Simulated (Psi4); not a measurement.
# PBE/def2-TZVP (core potential, sweep point 7) run of C2H3In (SMILES C#[C][InH2]), part 2 of 2

Psi4 1.11.

## 3. The doublet cation at the same level

The input, calc.py:

```python
import psi4

psi4.set_memory(1600000000)
psi4.set_num_threads(1)
psi4.set_output_file('run.log', False)

mol = psi4.geometry("""
1 2
C     -0.186600    -1.928000     0.015100
C     -0.070400    -0.723400     0.005900
In     0.131900     1.363900    -0.010600
H     -0.289000    -2.989600     0.023300
H      0.673500     2.081500    -1.468800
H     -0.259400     2.195500     1.435000
units angstrom
symmetry c1
""")

psi4.set_options({
    'reference': 'uks',
    'puream': True,
    'scf_type': 'pk',
    'dft_radial_points': 150,
    'dft_spherical_points': 974,
    'maxiter': 100,
})

E, wfn = psi4.energy("pbe/def2-TZVP", return_wfn=True)
print('E =', round(E, 9))
for k, v in sorted(psi4.core.scalar_variables().items()):
    print(f'{k:45s} {v:18.10f}')
```

Command:

```sh
$ python calc.py
```

run.log:

```text
h
    h
    h

    -----------------------------------------------------------------------

    Memory:     1.5 GiB
    Threads:    1
                ecpint, einsums, f̶o̶r̶t̶e̶, gauxc, gcp, g̶d̶m̶a̶, geometric, g̶p̶u̶_̶d̶f̶c̶c̶,
                i̶n̶t̶e̶g̶r̶a̶t̶o̶r̶x̶x̶, i̶p̶i̶, libefp, m̶d̶i̶, m̶p̶2̶d̶, m̶r̶c̶c̶, ooo,
                o̶p̶e̶n̶f̶e̶r̶m̶i̶o̶n̶p̶s̶i̶4̶, pcmsolver, p̶s̶i̶4̶f̶o̶c̶k̶c̶i̶, p̶s̶i̶x̶a̶s̶,
                p̶y̶e̶i̶n̶s̶u̶m̶s̶, r̶e̶s̶p̶, s̶i̶m̶i̶n̶t̶, s̶n̶s̶m̶p̶2̶,
                v̶2̶r̶d̶m̶_̶c̶a̶s̶s̶c̶f̶

   => Loading Basis Set <=

    Name: DEF2-TZVP
    Role: ORBITAL
    Keyword: BASIS

    !!!  WARNING: ECP capability is in beta. Please check occupations closely.  !!!

         ---------------------------------------------------------
                                   SCF
                              UKS Reference
                        1 Threads,   1525 MiB Core
         ---------------------------------------------------------

  ==> Geometry <==

    Molecular point group: c1
    Full point group: C1

    Geometry (in Angstrom), charge = 1, multiplicity = 2:

       Center              X                  Y                   Z               Mass
    ------------   -----------------  -----------------  -----------------  -----------------
         C           -0.272544676549    -2.817173727020     0.021980726310    12.000000000000
         C           -0.156344676549    -1.612573727020     0.012780726310    12.000000000000
         IN           0.045955323451     0.474726272980    -0.003719273690   114.903878776000
         H           -0.374944676549    -3.878773727020     0.030180726310     1.007825032230
         H            0.587555323451     1.192326272980    -1.461919273690     1.007825032230
         H           -0.345344676549     1.306326272980     1.441880726310     1.007825032230

  Running in c1 symmetry.

  Rotational constants: A =      3.59122  B =      0.09786  C =      0.09527 [cm^-1]
  Rotational constants: A = 107662.04339  B =   2933.89358  C =   2856.06315 [MHz]
  Nuclear repulsion =   91.358346393140707

  Charge       = 1
  Multiplicity = 2
  Electrons    = 35
  Nalpha       = 18
  Nbeta        = 17

  ==> Algorithm <==

  SCF Algorithm Type is PK.
  DIIS enabled.
  MOM disabled.
  Fractional occupation disabled.
  Guess Type is SAD.
  Energy threshold   = 1.00e-06
  Density threshold  = 1.00e-06
  Integral threshold = 1.00e-12

  ==> Primary Basis <==

  Basis Set: DEF2-TZVP
    Blend: DEF2-TZVP
    Number of shells: 50
    Number of basis functions: 130
    Number of Cartesian functions: 149
    Spherical Harmonics?: true
    Max angular momentum: 3

  Core potential: DEF2-TZVP
    Number of shells: 4
    Number of ECP primitives: 18
    Number of ECP core electrons: 28
    Max angular momentum: 3

  ==> DFT Potential <==

   => LibXC <=

    Version 7.1.2

   => Composite Functional: PBE <=

    PBE GGA Exchange-Correlation Functional

    Deriv               =              1
    GGA                 =           TRUE
    Meta                =          FALSE

    Exchange Hybrid     =          FALSE
    MP2 Hybrid          =          FALSE

   => Exchange Functionals <=

    1.0000     XC_GGA_X_PBE

   => Correlation Functionals <=

    1.0000     XC_GGA_C_PBE

   => LibXC Density Thresholds  <==

    XC_GGA_C_PBE:  1.00E-12
    XC_GGA_X_PBE:  1.00E-15

   => Molecular Quadrature <=

    Radial Scheme          =       TREUTLER
    Pruning Scheme         =           NONE
    Nuclear Scheme         =       TREUTLER

    Blocking Scheme        =         OCTREE
    BS radius alpha        =              1
    Pruning alpha          =              1
    Radial Points          =            150
    Spherical Points       =            974
    Total Points           =         840190
    Total Blocks           =           5751
    Max Points             =            256
    Max Functions          =            129
    Weights Tolerance      =       1.00E-15

  ==> Integral Setup <==

  Using in-core PK algorithm.
   Calculation information:
      Number of atoms:                   6
      Number of AO shells:              50
      Number of primitives:             87
      Number of atomic orbitals:       149
      Number of basis functions:       130

      Integral cutoff                 1.00e-12
      Number of threads:                 1

  Performing in-core PK
  Using 72513740 doubles for integral storage.
  We computed 707577 shell quartets total.
  Whereas there are 813450 unique shell quartets.

  ==> DiskJK: Disk-Based J/K Matrices <==

    J tasked:                  Yes
    K tasked:                   No
    wK tasked:                  No
    Memory [MiB]:             1029
    Schwarz Cutoff:          1E-12

  Cached 4.6% of DFT collocation blocks in 0.102 [GiB].

  Minimum eigenvalue in the overlap matrix is 2.3420600235E-05.
  Reciprocal condition number of the overlap matrix is 3.8282427739E-06.
    Using symmetric orthogonalization.

  ==> Pre-Iterations <==

  SCF Guess: Superposition of Atomic Densities via on-the-fly atomic UHF (no occupation information).

   -------------------------
    Irrep   Nso     Nmo
   -------------------------
     A        130     130
   -------------------------
    Total     130     130
   -------------------------

  ==> Iterations <==

                        Total Energy        Delta E     RMS |[F,P]|

   @UKS iter SAD:  -266.71689762831880   -2.66717e+02   0.00000e+00
   @UKS iter   1:  -267.09633834907493   -3.79441e-01   7.55769e-03 ADIIS/DIIS
   @UKS iter   2:  -262.35664132953087    4.73970e+00   1.54153e-02 ADIIS/DIIS
   @UKS iter   3:  -267.06099152974411   -4.70435e+00   7.33699e-03 ADIIS/DIIS
   @UKS iter   4:  -267.49968926052986   -4.38698e-01   3.62737e-03 ADIIS/DIIS
   @UKS iter   5:  -267.57455424452007   -7.48650e-02   2.09982e-03 ADIIS/DIIS
   @UKS iter   6:  -267.61920691662584   -4.46527e-02   1.88964e-04 ADIIS/DIIS
   @UKS iter   7:  -267.61808872652404    1.11819e-03   3.03128e-04 ADIIS/DIIS
   @UKS iter   8:  -267.61872995815781   -6.41232e-04   2.04456e-04 ADIIS/DIIS
   @UKS iter   9:  -267.61941738980158   -6.87432e-04   6.91889e-05 DIIS
   @UKS iter  10:  -267.61950133769471   -8.39479e-05   1.12913e-05 DIIS
   @UKS iter  11:  -267.61950333636867   -1.99867e-06   1.99064e-06 DIIS
   @UKS iter  12:  -267.61950338395678   -4.75881e-08   1.40333e-06 DIIS
   @UKS iter  13:  -267.61950340785484   -2.38981e-08   5.75436e-07 DIIS
  Energy and wave function converged.

  ==> Post-Iterations <==

   Electrons on quadrature grid:
      Nalpha   =   17.9999999958 ; deviation = -4.172e-09
      Nbeta    =   16.9999999970 ; deviation = -3.000e-09
      Ntotal   =   34.9999999928 ; deviation = -7.172e-09

   @Spin Contamination Metric:   5.524183145E-03
   @S^2 Expected:                7.500000000E-01
   @S^2 Observed:                7.555241831E-01
   @S   Expected:                5.000000000E-01
   @S   Observed:                5.000000000E-01

    Orbital Energies [Eh]
    ---------------------

    Alpha Occupied:

       1A    -10.138557     2A    -10.126168     3A     -4.718232
       4A     -3.164615     5A     -3.156068     6A     -3.153934
       7A     -0.936154     8A     -0.930551     9A     -0.924225
      10A     -0.923567    11A     -0.922055    12A     -0.912376
      13A     -0.707875    14A     -0.635818    15A     -0.525736
      16A     -0.518943    17A     -0.492321    18A     -0.489719

    Alpha Virtual:

      19A     -0.298932    20A     -0.242975    21A     -0.236141
      22A     -0.197677    23A     -0.163578    24A     -0.105106
      25A     -0.103271    26A     -0.101205    27A     -0.081366
      28A     -0.077997    29A     -0.065371    30A     -0.057423
      31A     -0.009303    32A      0.009992    33A      0.038822
      34A      0.051464    35A      0.083396    36A      0.088268
      37A      0.102885    38A      0.130224    39A      0.170628
      40A      0.174837    41A      0.180004    42A      0.183669
      43A      0.208094    44A      0.261224    45A      0.303681
      46A      0.308180    47A      0.308470    48A      0.360261
      49A      0.387095    50A      0.404469    51A      0.420360
      52A      0.434303    53A      0.434334    54A      0.464828
      55A      0.580993    56A      0.590458    57A      0.616389
      58A      0.668424    59A      0.684102    60A      0.693453
      61A      0.700971    62A      0.719910    63A      0.722612
      64A      0.736224    65A      0.740676    66A      0.760108
      67A      0.836742    68A      0.959809    69A      1.092647
      70A      1.123088    71A      1.128102    72A      1.192884
      73A      1.229427    74A      1.298779    75A      1.330709
      76A      1.342541    77A      1.366004    78A      1.410607
      79A      1.411466    80A      1.562021    81A      1.670291
      82A      1.779980    83A      1.793353    84A      1.815035
      85A      1.882782    86A      1.900427    87A      1.903487
      88A      1.937393    89A      1.939598    90A      1.954674
      91A      2.041601    92A      2.042732    93A      2.139540
      94A      2.201904    95A      2.212059    96A      2.214333
      97A      2.217889    98A      2.308718    99A      2.400194
     100A      2.428455   101A      2.431253   102A      2.468475
     103A      2.506756   104A      2.606657   105A      2.617999
     106A      2.621831   107A      2.661740   108A      2.668470
     109A      2.773523   110A      2.783764   111A      2.839955
     112A      2.840944   113A      3.107113   114A      3.132439
     115A      3.270879   116A      3.296255   117A      3.400224
     118A      3.408011   119A      3.881890   120A      4.271629
     121A      4.277027   122A      4.447058   123A      4.940916
     124A     21.650334   125A     22.213823   126A     37.659260
     127A     38.409184   128A     38.628904   129A     39.011943
     130A    124.935126

    Beta Occupied:

       1A    -10.133352     2A    -10.123380     3A     -4.717339
       4A     -3.164461     5A     -3.154681     6A     -3.153076
       7A     -0.932392     8A     -0.927869     9A     -0.922907
      10A     -0.922160    11A     -0.921970    12A     -0.898940
      13A     -0.701342    14A     -0.628093    15A     -0.513159
      16A     -0.488799    17A     -0.483921

    Beta Virtual:

      18A     -0.458364    19A     -0.297411    20A     -0.219963
      21A     -0.218717    22A     -0.194032    23A     -0.158857
      24A     -0.101705    25A     -0.097589    26A     -0.095687
      27A     -0.073708    28A     -0.070168    29A     -0.064879
      30A     -0.051381    31A     -0.008080    32A      0.013825
      33A      0.042131    34A      0.068209    35A      0.086172
      36A      0.096681    37A      0.110699    38A      0.136191
      39A      0.180542    40A      0.183456    41A      0.184956
      42A      0.193491    43A      0.212997    44A      0.263283
      45A      0.304002    46A      0.316038    47A      0.319781
      48A      0.375390    49A      0.392198    50A      0.413796
      51A      0.432077    52A      0.434404    53A      0.445196
      54A      0.470646    55A      0.589566    56A      0.596863
      57A      0.617570    58A      0.673965    59A      0.682656
      60A      0.698404    61A      0.712112    62A      0.729719
      63A      0.732068    64A      0.741534    65A      0.748411
      66A      0.764453    67A      0.850556    68A      0.965990
      69A      1.101485    70A      1.132701    71A      1.148190
      72A      1.214392    73A      1.232158    74A      1.321676
      75A      1.346443    76A      1.354633    77A      1.384936
      78A      1.443143    79A      1.445398    80A      1.587735
      81A      1.680925    82A      1.796276    83A      1.802909
      84A      1.821144    85A      1.895832    86A      1.902746
      87A      1.906157    88A      1.939618    89A      1.954481
      90A      1.971664    91A      2.041677    92A      2.053821
      93A      2.150081    94A      2.219409    95A      2.235449
      96A      2.235855    97A      2.237443    98A      2.317692
      99A      2.405030   100A      2.456106   101A      2.460512
     102A      2.470689   103A      2.532458   104A      2.613467
     105A      2.640774   106A      2.645331   107A      2.686024
     108A      2.695327   109A      2.793703   110A      2.804933
     111A      2.841789   112A      2.855826   113A      3.114596
     114A      3.138621   115A      3.288733   116A      3.313806
     117A      3.410577   118A      3.422614   119A      3.891894
     120A      4.280362   121A      4.300786   122A      4.455350
     123A      4.950720   124A     21.656489   125A     22.218334
     126A     37.659844   127A     38.409120   128A     38.630402
     129A     39.013030   130A    124.935583

    Final Occupation by Irrep:
              A
    DOCC [    17 ]
    SOCC [     1 ]
    NA   [    18 ]
    NB   [    17 ]

  @UKS Final Energy:  -267.61950340785484

   => Energetics <=

    Nuclear Repulsion Energy =             91.3583463931407067
    One-Electron Energy =                -611.9162286571604454
    Two-Electron Energy =                 281.1181377626448352
    DFT Exchange-Correlation Energy =     -28.1797589064798721
    Empirical Dispersion Energy =           0.0000000000000000
    VV10 Nonlocal Energy =                  0.0000000000000000
    Total Energy =                       -267.6195034078548360

  UHF NO Occupations:
  HONO-2 :   16  A 1.9989881
  HONO-1 :   17  A 1.9986144
  HONO-0 :   18  A 1.0000000
  LUNO+0 :   19  A 0.0013856
  LUNO+1 :   20  A 0.0010119
  LUNO+2 :   21  A 0.0001687
  LUNO+3 :   22  A 0.0001102

Computation Completed

Properties will be evaluated at   0.000000,   0.000000,   0.000000 [a0]

Properties computed using the SCF density matrix

 Multipole Moments:

 ------------------------------------------------------------------------------------
     Multipole            Electronic (a.u.)      Nuclear  (a.u.)        Total (a.u.)
 ------------------------------------------------------------------------------------

 L = 1.  Multiply by 2.5417464519 to convert [e a0] to [Debye]
 Dipole X            :          3.1860113           -3.2900290           -0.1040177
 Dipole Y            :         32.9171075          -33.9949526           -1.0778450
 Dipole Z            :         -0.2574430            0.2657071            0.0082641
 Magnitude           :                                                    1.0828841

 ------------------------------------------------------------------------------------

	total time  =         45 seconds =       0.75 minutes
```

Standard output:

```text
E = -267.619503408
CURRENT ENERGY                                   -267.6195034079
CURRENT REFERENCE ENERGY                         -267.6195034079
DD SOLVATION ENERGY                                 0.0000000000
DFT FUNCTIONAL TOTAL ENERGY                      -267.6195034079
DFT TOTAL ENERGY                                 -267.6195034079
DFT VV10 ENERGY                                     0.0000000000
DFT XC ENERGY                                     -28.1797589065
GRID ELECTRONS ALPHA                               17.9999999958
GRID ELECTRONS BETA                                16.9999999970
GRID ELECTRONS TOTAL                               34.9999999928
NUCLEAR REPULSION ENERGY                           91.3583463931
ONE-ELECTRON ENERGY                              -611.9162286572
PCM POLARIZATION ENERGY                             0.0000000000
PE ENERGY                                           0.0000000000
SCF ITERATION ENERGY                             -267.6195034079
SCF ITERATIONS                                     13.0000000000
SCF TOTAL ENERGY                                 -267.6195034079
TWO-ELECTRON ENERGY                               281.1181377626
XC GRID RADIAL POINTS                             150.0000000000
XC GRID SPHERICAL POINTS                          974.0000000000
XC GRID TOTAL POINTS                           840190.0000000000
```

Run time: 46 s. Hardware: 1 thread of AMD EPYC 9R45 (Zen 5), shared host; peak memory 0.94 GiB.

## 4. What came out

What follows sums up all 2 parts.

Level: PBE/def2-TZVP (core potential, sweep point 7).

| quantity | value |
| --- | --- |
| singlet C2H3In: total energy | -267.97051 Eh |
| singlet C2H3In: dipole moment | 0.23 D |
| singlet C2H3In: HOMO energy | -6.59 eV |
| singlet C2H3In: LUMO energy | -2.74 eV |
| singlet C2H3In: HOMO–LUMO gap | 3.85 eV |
| doublet cation: total energy | -267.61950 Eh |
| doublet cation: HOMO energy (highest over α and β) | -13.17 eV |
| doublet cation: LUMO energy (lowest over α and β) | -12.47 eV |
| doublet cation: ⟨S²⟩ | 0.756 |
| vertical ionisation energy (to the doublet cation) | 9.551 eV |

In words: The vertical ionisation energy comes to 9.55 eV (220 kcal/mol). −ε(HOMO) before ionisation, 6.59 eV, is 2.96 eV below this ionisation energy.
